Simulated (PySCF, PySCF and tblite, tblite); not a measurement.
# C₈H₆O₂: telling isomers apart by computed NMR, part 3 of 4

PySCF and tblite. Atoms count from 0.

## Step 13: Shieldings, isomer C, conformer 1: PBE0/pcSseg-1 in water

The job: settings as JSON, then the geometry in Å.

```
{"job": {"xc": "PBE0", "basis": "pcSseg-1", "solvent": "water", "kind": "nmr", "pop": false}, "charge": 0, "multiplicity": 1}
O      2.700179    -2.015703    -0.202089
C      2.522930    -0.826152    -0.225606
C      1.213197    -0.164055    -0.115473
C      1.113004     1.227300    -0.154067
C     -0.123571     1.841304    -0.051915
C     -1.265689     1.074393     0.088751
C     -1.181193    -0.319962     0.129489
C     -2.405947    -1.123769     0.279047
O     -3.518268    -0.675478     0.373310
C      0.061020    -0.933753     0.027203
H      3.370707    -0.121333    -0.336918
H      2.008633     1.821848    -0.264451
H     -0.196168     2.917978    -0.082614
H     -2.240719     1.531761     0.169337
H     -2.221202    -2.215400     0.299092
H      0.155489    -2.010035     0.055495
```

What it wrote:

```text
coarse grid: 14584 points
cycle   1  E = -458.0670274307  dE =  1.970e+00  |g| = 9.906e-01  |ddm| = 4.160e+00
cycle   2  E = -457.5368903644  dE =  5.301e-01  |g| = 1.936e+00  |ddm| = 3.708e+00
cycle   3  E = -458.2526104852  dE = -7.157e-01  |g| = 1.150e-01  |ddm| = 2.778e+00
cycle   4  E = -458.2553586531  dE = -2.748e-03  |g| = 5.955e-02  |ddm| = 2.027e-01
cycle   5  E = -458.2562295350  dE = -8.709e-04  |g| = 1.349e-02  |ddm| = 8.473e-02
cycle   6  E = -458.2562688005  dE = -3.927e-05  |g| = 4.480e-03  |ddm| = 1.317e-02
cycle   7  E = -458.2562733044  dE = -4.504e-06  |g| = 1.527e-03  |ddm| = 5.186e-03
final grid: 144312 points
cycle   8  E = -458.3362609061  dE = -1.079e-05  |g| = 1.525e-02  |ddm| = 5.588e-02
cycle   9  E = -458.3361525740  dE =  1.083e-04  |g| = 2.861e-02  |ddm| = 4.501e-02
cycle  10  E = -458.3363069877  dE = -1.544e-04  |g| = 1.776e-03  |ddm| = 3.012e-02
cycle  11  E = -458.3363077184  dE = -7.307e-07  |g| = 3.332e-04  |ddm| = 2.006e-03
cycle  12  E = -458.3363077438  dE = -2.544e-08  |g| = 1.288e-04  |ddm| = 4.375e-04
cycle  13  E = -458.3363077480  dE = -4.227e-09  |g| = 3.604e-05  |ddm| = 1.625e-04
cycle  14  E = -458.3363077483  dE = -3.093e-10  |g| = 8.668e-06  |ddm| = 4.565e-05
converged SCF energy = -458.3363077483

GIAO shielding tensors (ppm)
atom      isotropic    diamagn.    paramagn.     s11        s22        s33       span
  0 O     -277.288     401.795    -679.083   -855.120   -365.965    389.221   1244.341
  1 C      -13.979     240.878    -254.856    -93.155    -35.524     86.744    179.898
  2 C       45.596     263.628    -218.032    -43.331     13.552    166.567    209.897
  3 C       38.091     250.752    -212.661    -65.384      3.424    176.233    241.616
  4 C       50.695     254.138    -203.443    -57.619     29.346    180.358    237.977
  5 C       46.413     250.632    -204.220    -61.339     13.915    186.662    248.001
  6 C       46.296     262.753    -216.457    -41.741     13.912    166.716    208.457
  7 C      -14.203     243.230    -257.434    -94.188    -34.643     86.221    180.409
  8 O     -280.685     398.956    -679.641   -859.945   -369.486    387.377   1247.322
  9 C       46.915     250.998    -204.082    -50.928      4.788    186.886    237.814
 10 H       21.362      26.702      -5.340     18.471     21.847     23.768      5.296
 11 H       23.033      31.720      -8.687     20.473     22.652     25.974      5.501
 12 H       23.302      29.978      -6.676     19.708     23.784     26.414      6.706
 13 H       22.831      32.290      -9.459     18.859     22.819     26.816      7.956
 14 H       21.340      27.610      -6.270     18.181     21.854     23.986      5.805
 15 H       22.697      33.760     -11.063     19.074     22.661     26.357      7.283
```

It took 27 s on 1 thread of Arm Neoverse V2, shared host.

This run: HOMO -7.73 eV, LUMO -2.23 eV; dipole 4.26 D.

## Step 14: Shieldings, isomer C, conformer 2: PBE0/pcSseg-1 in water

The job: settings as JSON, then the geometry in Å.

```
{"job": {"xc": "PBE0", "basis": "pcSseg-1", "solvent": "water", "kind": "nmr", "pop": false}, "charge": 0, "multiplicity": 1}
O      3.566471    -0.372905    -0.320452
C      2.488969    -0.907413    -0.316374
C      1.203363    -0.218435    -0.120053
C      1.182459     1.164442     0.079865
C     -0.017143     1.827890     0.263164
C     -1.204204     1.118242     0.249853
C     -1.199887    -0.264989     0.051299
C     -2.472430    -1.004259     0.038192
O     -3.559805    -0.512494     0.188177
C      0.007977    -0.929517    -0.133849
H      2.389852    -2.000857    -0.466958
H      2.123516     1.694266     0.086386
H     -0.027097     2.896460     0.415320
H     -2.154424     1.611769     0.390697
H     -2.352664    -2.093517    -0.127197
H      0.017450    -1.999739    -0.289481
```

What it wrote:

```text
coarse grid: 14584 points
cycle   1  E = -458.0662156449  dE =  1.972e+00  |g| = 9.911e-01  |ddm| = 4.169e+00
cycle   2  E = -457.5326042924  dE =  5.336e-01  |g| = 1.940e+00  |ddm| = 3.579e+00
cycle   3  E = -458.2519496785  dE = -7.193e-01  |g| = 1.163e-01  |ddm| = 2.678e+00
cycle   4  E = -458.2547417841  dE = -2.792e-03  |g| = 6.079e-02  |ddm| = 2.064e-01
cycle   5  E = -458.2556497824  dE = -9.080e-04  |g| = 1.428e-02  |ddm| = 8.675e-02
cycle   6  E = -458.2556945761  dE = -4.479e-05  |g| = 4.572e-03  |ddm| = 1.367e-02
cycle   7  E = -458.2556993791  dE = -4.803e-06  |g| = 1.513e-03  |ddm| = 5.170e-03
final grid: 144312 points
cycle   8  E = -458.3361955984  dE = -1.338e-05  |g| = 1.515e-02  |ddm| = 5.625e-02
cycle   9  E = -458.3360893374  dE =  1.063e-04  |g| = 2.838e-02  |ddm| = 4.409e-02
cycle  10  E = -458.3362409870  dE = -1.516e-04  |g| = 1.809e-03  |ddm| = 2.908e-02
cycle  11  E = -458.3362417480  dE = -7.610e-07  |g| = 3.444e-04  |ddm| = 2.053e-03
cycle  12  E = -458.3362417754  dE = -2.737e-08  |g| = 1.359e-04  |ddm| = 4.551e-04
cycle  13  E = -458.3362417802  dE = -4.801e-09  |g| = 3.593e-05  |ddm| = 1.771e-04
cycle  14  E = -458.3362417805  dE = -3.052e-10  |g| = 8.999e-06  |ddm| = 4.613e-05
converged SCF energy = -458.3362417805

GIAO shielding tensors (ppm)
atom      isotropic    diamagn.    paramagn.     s11        s22        s33       span
  0 O     -278.316     398.800    -677.116   -855.381   -366.793    387.226   1242.607
  1 C      -13.797     243.027    -256.824    -93.822    -33.970     86.402    180.225
  2 C       45.728     262.584    -216.856    -42.968     13.510    166.644    209.612
  3 C       45.984     250.521    -204.537    -61.766     13.192    186.526    248.292
  4 C       51.274     254.206    -202.932    -56.032     29.164    180.692    236.724
  5 C       45.994     250.520    -204.525    -61.756     13.221    186.519    248.276
  6 C       45.727     262.586    -216.859    -42.964     13.502    166.643    209.607
  7 C      -13.806     243.033    -256.838    -93.820    -33.957     86.360    180.180
  8 O     -278.207     398.796    -677.003   -855.102   -366.697    387.177   1242.279
  9 C       38.993     250.289    -211.295    -54.059     -5.789    176.828    230.887
 10 H       21.341      27.357      -6.016     18.395     21.815     23.814      5.420
 11 H       22.807      32.257      -9.450     18.804     22.821     26.795      7.990
 12 H       23.334      30.117      -6.783     19.462     23.987     26.554      7.093
 13 H       22.808      32.253      -9.445     18.808     22.821     26.795      7.987
 14 H       21.342      27.358      -6.015     18.394     21.814     23.818      5.423
 15 H       22.939      33.096     -10.157     20.837     22.496     25.485      4.648
```

It took 27 s on 1 thread of Arm Neoverse V2, shared host.

In short: HOMO -7.74 eV, LUMO -2.32 eV; dipole 0.83 D.

## Step 15: Shieldings, isomer C, conformer 3: PBE0/pcSseg-1 in water

The job: settings as JSON, then the geometry in Å.

```
{"job": {"xc": "PBE0", "basis": "pcSseg-1", "solvent": "water", "kind": "nmr", "pop": false}, "charge": 0, "multiplicity": 1}
O     -2.034026    -2.666997     0.455952
C     -2.193953    -1.481268     0.341855
C     -1.119083    -0.493228     0.147019
C     -1.419149     0.864318     0.025809
C     -0.406996     1.789744    -0.159429
C      0.910698     1.371703    -0.224041
C      1.226868     0.017687    -0.104091
C      2.627809    -0.431863    -0.173811
O      2.995545    -1.572416    -0.081657
C      0.206828    -0.910711     0.081175
H     -3.207281    -1.032171     0.376182
H     -2.448579     1.188791     0.077111
H     -0.645679     2.838344    -0.254126
H      1.702440     2.092820    -0.368221
H      3.351496     0.394640    -0.324758
H      0.445466    -1.960451     0.173620
```

What it wrote:

```text
coarse grid: 14584 points
cycle   1  E = -458.0671996664  dE =  1.971e+00  |g| = 9.908e-01  |ddm| = 4.151e+00
cycle   2  E = -457.5395482097  dE =  5.277e-01  |g| = 1.934e+00  |ddm| = 3.873e+00
cycle   3  E = -458.2529444161  dE = -7.134e-01  |g| = 1.135e-01  |ddm| = 2.897e+00
cycle   4  E = -458.2556432344  dE = -2.699e-03  |g| = 5.805e-02  |ddm| = 1.979e-01
cycle   5  E = -458.2564720117  dE = -8.288e-04  |g| = 1.240e-02  |ddm| = 8.242e-02
cycle   6  E = -458.2565048077  dE = -3.280e-05  |g| = 4.054e-03  |ddm| = 1.209e-02
cycle   7  E = -458.2565082956  dE = -3.488e-06  |g| = 1.444e-03  |ddm| = 5.023e-03
final grid: 144312 points
cycle   8  E = -458.3359173288  dE = -1.560e-05  |g| = 1.497e-02  |ddm| = 6.329e-02
cycle   9  E = -458.3358130246  dE =  1.043e-04  |g| = 2.810e-02  |ddm| = 4.534e-02
cycle  10  E = -458.3359615645  dE = -1.485e-04  |g| = 1.693e-03  |ddm| = 3.032e-02
cycle  11  E = -458.3359622223  dE = -6.577e-07  |g| = 3.143e-04  |ddm| = 1.972e-03
cycle  12  E = -458.3359622437  dE = -2.148e-08  |g| = 1.374e-04  |ddm| = 4.238e-04
cycle  13  E = -458.3359622486  dE = -4.835e-09  |g| = 3.699e-05  |ddm| = 1.752e-04
cycle  14  E = -458.3359622489  dE = -3.264e-10  |g| = 9.006e-06  |ddm| = 4.549e-05
converged SCF energy = -458.3359622489

GIAO shielding tensors (ppm)
atom      isotropic    diamagn.    paramagn.     s11        s22        s33       span
  0 O     -279.960     401.927    -681.887   -861.547   -366.826    388.492   1250.039
  1 C      -14.280     241.018    -255.299    -93.109    -35.551     85.818    178.927
  2 C       46.260     263.800    -217.541    -42.522     14.744    166.557    209.080
  3 C       38.536     250.948    -212.411    -65.113      4.420    176.302    241.415
  4 C       50.091     254.019    -203.927    -59.441     29.608    180.108    239.549
  5 C       38.586     250.957    -212.370    -65.033      4.467    176.326    241.358
  6 C       46.259     263.802    -217.543    -42.517     14.742    166.553    209.070
  7 C      -14.267     241.015    -255.281    -93.116    -35.540     85.857    178.973
  8 O     -279.979     401.932    -681.911   -861.578   -366.884    388.526   1250.104
  9 C       55.091     251.533    -196.441    -43.802     12.741    196.335    240.136
 10 H       21.353      26.813      -5.460     18.369     21.858     23.831      5.462
 11 H       23.036      31.792      -8.757     20.477     22.666     25.963      5.486
 12 H       23.248      29.850      -6.602     19.912     23.567     26.265      6.354
 13 H       23.037      31.789      -8.752     20.478     22.670     25.963      5.484
 14 H       21.353      26.812      -5.459     18.371     21.861     23.828      5.457
 15 H       22.528      34.337     -11.808     17.515     23.063     27.006      9.491
```

Wall time 27 s (1 thread of Arm Neoverse V2, shared host).

This run: HOMO -7.72 eV, LUMO -2.11 eV; dipole 7.73 D.

## Step 16: Averages, isomer C: properties at PBE0/pcSseg-1 in water

The job: settings as JSON, then the geometry in Å.

```
{"job": {"study": "conf", "smiles": "O=Cc1cccc(C=O)c1", "search": {"seed": 3015, "n_embed": 90, "ff_keep": 18, "window": 2.5, "nmax": 4, "temps": [250, 298.15, 350], "t_ref": 298.15, "order": 0.0005}, "level": {"nmr": {"xc": "PBE0", "basis": "pcSseg-1", "solvent": "water"}}, "kind": "conf"}, "charge": 0, "multiplicity": 1}
O      2.700179    -2.015703    -0.202089
C      2.522930    -0.826152    -0.225606
C      1.213197    -0.164055    -0.115473
C      1.113004     1.227300    -0.154067
C     -0.123571     1.841304    -0.051915
C     -1.265689     1.074393     0.088751
C     -1.181193    -0.319962     0.129489
C     -2.405947    -1.123769     0.279047
O     -3.518268    -0.675478     0.373310
C      0.061020    -0.933753     0.027203
H      3.370707    -0.121333    -0.336918
H      2.008633     1.821848    -0.264451
H     -0.196168     2.917978    -0.082614
H     -2.240719     1.531761     0.169337
H     -2.221202    -2.215400     0.299092
H      0.155489    -2.010035     0.055495
```

What it wrote:

```text
conformer  sym    E(xTB)   E(DFT)   G(298.15 K)  weight  dipole/D
    1     Cs      0.000    0.000    0.000   0.5453    4.261
    2     C2v     0.033    0.044    0.495   0.2366    0.834
    3     C2v     0.758    0.216    0.543   0.2180    7.729

mean shielding (ppm) by class
class atoms           250 K   298.15 K      350 K
  0 O  0,8          -279.02   -279.029   -279.037
  1 C  1,7           -14.06    -14.062    -14.064
  2 C  2,6            45.96     45.963     45.965
  3 C  3,5           42.369     42.332     42.302
  4 C  4             50.707     50.701     50.696
  5 C  9              46.74     46.823     46.888
  6 H  10,14         21.349     21.349     21.349
  7 H  11,13         22.924     22.925     22.926
  8 H  12            23.298     23.298     23.298
  9 H  15            22.719     22.718     22.716
```

Wall time 83 s (1 thread of Arm Neoverse V2, shared host). This counts the runs that the step sums up.

The search (ETKDG and KDG, MMFF94s, GFN2-xTB) embedded 90 structures, kept 3 distinct ones after the force field and 3 after xTB; 3 were carried on (window 2.5 kcal/mol at the search's own energies). Energies: PBE0/pcSseg-1 in water with D3(BJ).

The conformers at 298 K:

| no. | group | mirror pair | ΔE xTB | ΔE DFT | ΔG | weight (%) | μ (D) | O0–C1–C2–C3 (°) | C5–C6–C7–O8 (°) | A, B, C (GHz) |
| --- | --- | --- | --- | --- | --- | --- | --- | --- | --- | --- |
| 1 | Cs | no | 0.00 | 0.00 | 0.00 | 54.5 | 4.26 | -180 | 0 | 2.64, 0.90, 0.67 |
| 2 | C2v | no | 0.03 | 0.04 | 0.49 | 23.7 | 0.83 | 0 | 0 | 3.60, 0.78, 0.64 |
| 3 | C2v | no | 0.76 | 0.22 | 0.54 | 21.8 | 7.73 | 180 | -180 | 1.99, 1.09, 0.70 |

Energies in kcal/mol. ΔG holds xTB vibrations and rotation, symmetry numbers and mirror pairs.

Weights (%) by temperature:

| no. | 250 K | 298 K | 350 K |
| --- | --- | --- | --- |
| 1 | 55.3 | 54.5 | 53.9 |
| 2 | 23.8 | 23.7 | 23.6 |
| 3 | 20.9 | 21.8 | 22.5 |

Other ways of weighting, at the same temperature:

| scheme | 1 | 2 | 3 | mean μ (D) |
| --- | --- | --- | --- | --- |
| DFT free energy | 55 | 24 | 22 | 4.21 |
| DFT energy, symmetry counted | 55 | 26 | 19 | 4.05 |
| DFT energy alone | 38 | 35 | 26 | 3.96 |
| xTB energy, symmetry counted | 62 | 29 | 9 | 3.55 |
| xTB free energy | 62 | 28 | 10 | 3.66 |
| lowest conformer only | 100 | 0 | 0 | 4.26 |
| equal weights | 33 | 33 | 33 | 4.28 |
| conformers found from three starts alone | 71 | 0 | 29 | 5.25 |

Shifts against references run at the same level (13C TMS 187.9, 17O H2O 344.3, 1H TMS 31.69 ppm of shielding), by class of atoms, at 298 K:

| atoms | environment | no. 1 | no. 2 | no. 3 | average |
| --- | --- | --- | --- | --- | --- |
| C1, C7 | aldehyde carbonyl carbon | 202.0 | 201.7 | 202.2 | 202.0 |
| C3, C5 | aromatic CH | 145.6 | 141.9 | 149.3 | 145.6 |
| C2, C6 | substituted aromatic carbon | 141.9 | 142.2 | 141.6 | 141.9 |
| C9 | aromatic CH | 141.0 | 148.9 | 132.8 | 141.1 |
| C4 | aromatic CH | 137.2 | 136.6 | 137.8 | 137.2 |
| H10, H14 | hydrogen on an aldehyde carbonyl carbon | 10.34 | 10.35 | 10.34 | 10.34 |
| H15 | hydrogen on an aromatic CH | 8.99 | 8.75 | 9.16 | 8.97 |
| H11, H13 | hydrogen on an aromatic CH | 8.76 | 8.88 | 8.65 | 8.77 |
| H12 | hydrogen on an aromatic CH | 8.39 | 8.36 | 8.44 | 8.39 |
| O0, O8 | aldehyde oxygen | 623.3 | 622.6 | 624.3 | 623.4 |

Effective distances for nuclear Overhauser effects, ⟨r⁻⁶⟩^(−1/6) over all pairs of two classes (Å): H11···H12 2.48; H10···H15 2.65; H10···H11 2.96.

## Step 17: Shieldings, isomer C, conformer 1: LC-wPBE/pcSseg-1 in water

The job: settings as JSON, then the geometry in Å.

```
{"job": {"xc": "LC-wPBE", "basis": "pcSseg-1", "solvent": "water", "scf": {"conv": 1e-06}, "kind": "nmr", "pop": false}, "charge": 0, "multiplicity": 1}
O      2.700179    -2.015703    -0.202089
C      2.522930    -0.826152    -0.225606
C      1.213197    -0.164055    -0.115473
C      1.113004     1.227300    -0.154067
C     -0.123571     1.841304    -0.051915
C     -1.265689     1.074393     0.088751
C     -1.181193    -0.319962     0.129489
C     -2.405947    -1.123769     0.279047
O     -3.518268    -0.675478     0.373310
C      0.061020    -0.933753     0.027203
H      3.370707    -0.121333    -0.336918
H      2.008633     1.821848    -0.264451
H     -0.196168     2.917978    -0.082614
H     -2.240719     1.531761     0.169337
H     -2.221202    -2.215400     0.299092
H      0.155489    -2.010035     0.055495
```

What it wrote:

```text
final grid: 144312 points
cycle   1  E = -458.2790636010  dE =  2.583e+00  |g| = 1.127e+00  |ddm| = 4.089e+00
cycle   2  E = -458.1418289339  dE =  1.372e-01  |g| = 1.531e+00  |ddm| = 2.717e+00
cycle   3  E = -458.5396249215  dE = -3.978e-01  |g| = 5.506e-02  |ddm| = 1.619e+00
cycle   4  E = -458.5409839204  dE = -1.359e-03  |g| = 2.674e-02  |ddm| = 1.449e-01
cycle   5  E = -458.5412255964  dE = -2.417e-04  |g| = 1.079e-02  |ddm| = 5.888e-02
cycle   6  E = -458.5412742347  dE = -4.864e-05  |g| = 3.198e-03  |ddm| = 2.247e-02
cycle   7  E = -458.5412832435  dE = -9.009e-06  |g| = 1.436e-03  |ddm| = 1.228e-02
cycle   8  E = -458.5412845698  dE = -1.326e-06  |g| = 5.636e-04  |ddm| = 3.963e-03
cycle   9  E = -458.5412848208  dE = -2.510e-07  |g| = 2.437e-04  |ddm| = 1.666e-03
converged SCF energy = -458.5412848208

GIAO shielding tensors (ppm)
atom      isotropic    diamagn.    paramagn.     s11        s22        s33       span
  0 O     -277.810     402.438    -680.247   -868.694   -363.945    399.210   1267.904
  1 C      -17.711     240.616    -258.328    -98.320    -47.830     93.016    191.335
  2 C       45.789     264.426    -218.637    -49.104     16.684    169.787    218.891
  3 C       36.234     250.500    -214.266    -73.714      1.163    181.252    254.966
  4 C       51.007     253.779    -202.771    -62.125     29.226    185.921    248.046
  5 C       44.261     250.591    -206.330    -69.213     10.408    191.587    260.800
  6 C       46.349     263.571    -217.222    -47.980     17.077    169.951    217.931
  7 C      -17.855     243.122    -260.978    -99.072    -47.069     92.575    191.647
  8 O     -280.674     399.754    -680.428   -872.890   -366.570    397.438   1270.328
  9 C       44.662     251.093    -206.431    -58.787      2.196    190.577    249.364
 10 H       21.426      26.772      -5.346     18.401     21.807     24.069      5.668
 11 H       22.858      31.737      -8.879     20.252     22.491     25.831      5.579
 12 H       23.284      30.126      -6.842     19.613     23.815     26.425      6.812
 13 H       22.734      32.250      -9.516     18.668     22.713     26.821      8.152
 14 H       21.404      27.560      -6.156     18.101     21.801     24.309      6.209
 15 H       22.521      33.654     -11.133     18.793     22.526     26.243      7.450
```

Wall time 32 s (1 thread of Arm Neoverse V2, shared host); peak memory 1.2 GiB.

In short: HOMO -10.42 eV, LUMO -0.11 eV; dipole 4.16 D.

## Step 18: Shieldings, isomer C, conformer 2: LC-wPBE/pcSseg-1 in water

The job: settings as JSON, then the geometry in Å.

```
{"job": {"xc": "LC-wPBE", "basis": "pcSseg-1", "solvent": "water", "scf": {"conv": 1e-06}, "kind": "nmr", "pop": false}, "charge": 0, "multiplicity": 1}
O      3.566471    -0.372905    -0.320452
C      2.488969    -0.907413    -0.316374
C      1.203363    -0.218435    -0.120053
C      1.182459     1.164442     0.079865
C     -0.017143     1.827890     0.263164
C     -1.204204     1.118242     0.249853
C     -1.199887    -0.264989     0.051299
C     -2.472430    -1.004259     0.038192
O     -3.559805    -0.512494     0.188177
C      0.007977    -0.929517    -0.133849
H      2.389852    -2.000857    -0.466958
H      2.123516     1.694266     0.086386
H     -0.027097     2.896460     0.415320
H     -2.154424     1.611769     0.390697
H     -2.352664    -2.093517    -0.127197
H      0.017450    -1.999739    -0.289481
```

What it wrote:

```text
final grid: 144312 points
cycle   1  E = -458.2784895000  dE =  2.585e+00  |g| = 1.128e+00  |ddm| = 4.098e+00
cycle   2  E = -458.1399935451  dE =  1.385e-01  |g| = 1.534e+00  |ddm| = 2.632e+00
cycle   3  E = -458.5394404577  dE = -3.994e-01  |g| = 5.557e-02  |ddm| = 1.568e+00
cycle   4  E = -458.5408039878  dE = -1.364e-03  |g| = 2.755e-02  |ddm| = 1.438e-01
cycle   5  E = -458.5410576188  dE = -2.536e-04  |g| = 1.113e-02  |ddm| = 5.934e-02
cycle   6  E = -458.5411092389  dE = -5.162e-05  |g| = 3.229e-03  |ddm| = 2.257e-02
cycle   7  E = -458.5411186059  dE = -9.367e-06  |g| = 1.416e-03  |ddm| = 1.229e-02
cycle   8  E = -458.5411198593  dE = -1.253e-06  |g| = 5.354e-04  |ddm| = 3.987e-03
cycle   9  E = -458.5411201159  dE = -2.566e-07  |g| = 1.486e-04  |ddm| = 1.669e-03
converged SCF energy = -458.5411201159

GIAO shielding tensors (ppm)
atom      isotropic    diamagn.    paramagn.     s11        s22        s33       span
  0 O     -278.932     399.602    -678.534   -869.647   -364.612    397.465   1267.112
  1 C      -17.514     242.923    -260.437    -98.784    -46.529     92.772    191.555
  2 C       45.940     263.408    -217.468    -48.904     16.858    169.866    218.770
  3 C       43.818     250.462    -206.644    -69.637      9.635    191.456    261.093
  4 C       51.483     253.864    -202.381    -60.872     29.030    186.292    247.164
  5 C       43.828     250.459    -206.631    -69.629      9.661    191.451    261.080
  6 C       45.940     263.413    -217.473    -48.895     16.852    169.863    218.758
  7 C      -17.523     242.929    -260.452    -98.779    -46.522     92.731    191.510
  8 O     -278.831     399.598    -678.429   -869.395   -364.523    397.425   1266.820
  9 C       37.087     250.214    -213.127    -62.170     -7.186    180.619    242.790
 10 H       21.396      27.312      -5.917     18.313     21.757     24.118      5.805
 11 H       22.709      32.221      -9.512     18.618     22.705     26.804      8.185
 12 H       23.321      30.270      -6.949     19.374     24.018     26.570      7.196
 13 H       22.710      32.217      -9.507     18.622     22.705     26.804      8.182
 14 H       21.397      27.313      -5.916     18.313     21.756     24.121      5.808
 15 H       22.680      32.990     -10.310     20.495     22.310     25.234      4.738
```

It took 32 s on 1 thread of Arm Neoverse V2, shared host; peak memory 1.2 GiB.

In short: HOMO -10.39 eV, LUMO -0.20 eV; dipole 1.16 D.

(Part 3 of 4 ends here.)
